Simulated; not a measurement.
# BRu: the cost of one run

Method: DFT PBEsol, scalar-relativistic, plane waves, PAW.

2 further runs of the same task are left out: 2 set aside as unsound or not needed. Runs told in other sessions of the task aren't counted.

### 1 The starting structure

The structure is cubic, space group F-43m (No. 216). The conventional cell has a = 4.907 Å, b = 4.907 Å, c = 4.907 Å, α = 90.00°, β = 90.00°, γ = 90.00°. Ti (site symmetry -43m) is surrounded by 4 B at 2.12 Å. B (site symmetry -43m) has 4 Ti at 2.12 Å in its first shell of neighbours.

As a file:

```cif
data_structure
_symmetry_space_group_name_H-M 'P 1'
_symmetry_Int_Tables_number 1
_cell_length_a 3.4695
_cell_length_b 3.4695
_cell_length_c 3.4695
_cell_angle_alpha 60.000
_cell_angle_beta 60.000
_cell_angle_gamma 60.000
_cell_volume 29.53
loop_
_atom_site_label
_atom_site_type_symbol
_atom_site_fract_x
_atom_site_fract_y
_atom_site_fract_z
_atom_site_occupancy
Ti1 Ti 0.75000 0.75000 0.75000 1
B1 B 0.00000 0.00000 0.00000 1
```

It is the result of an earlier relaxation at this level (volume 14.77 Å³/atom; gap on the mesh: none (metal)).

### 2 Swap Ti → Ru

The start of BRu: fractional positions of relaxed TiB, cell scaled by 0.962, a guess from tabulated radii.

### 3 Probe: one point at the start (BRu)

The input, input.yaml:

```yaml
crystal:
  lattice:
    - [0.0, 2.3594276065, 2.3594276065]
    - [2.3594276065, 0.0, 2.3594276065]
    - [2.3594276065, 2.3594276065, 0.0]
  atoms:
    - { symbol: Ru, position: [0.75, 0.75, 0.75] }
    - { symbol: B, position: [0.0, 0.0, 0.0] }
basis:
  ecutwfc: 420
kpoints:
  mp_grid: { grid: [6, 6, 6] }
hamiltonian:
  xc: pbesol
scf:
  occupations: { method: gaussian, width: 0.1 }
output:
  forces: true
  stress: true
  eigenvalues: true
```

Launch:

```console
$ dft run input.yaml --threads 1 --pin off --max-ram 2560MiB --backend cpu --events-out ev --progress --plain --runs-dir out
```

**Question.** How long does this run take on 1 thread of Arm Neoverse N1, shared host, and how much memory does it need?

About 1.4 s, with a peak of 0.26 GiB.
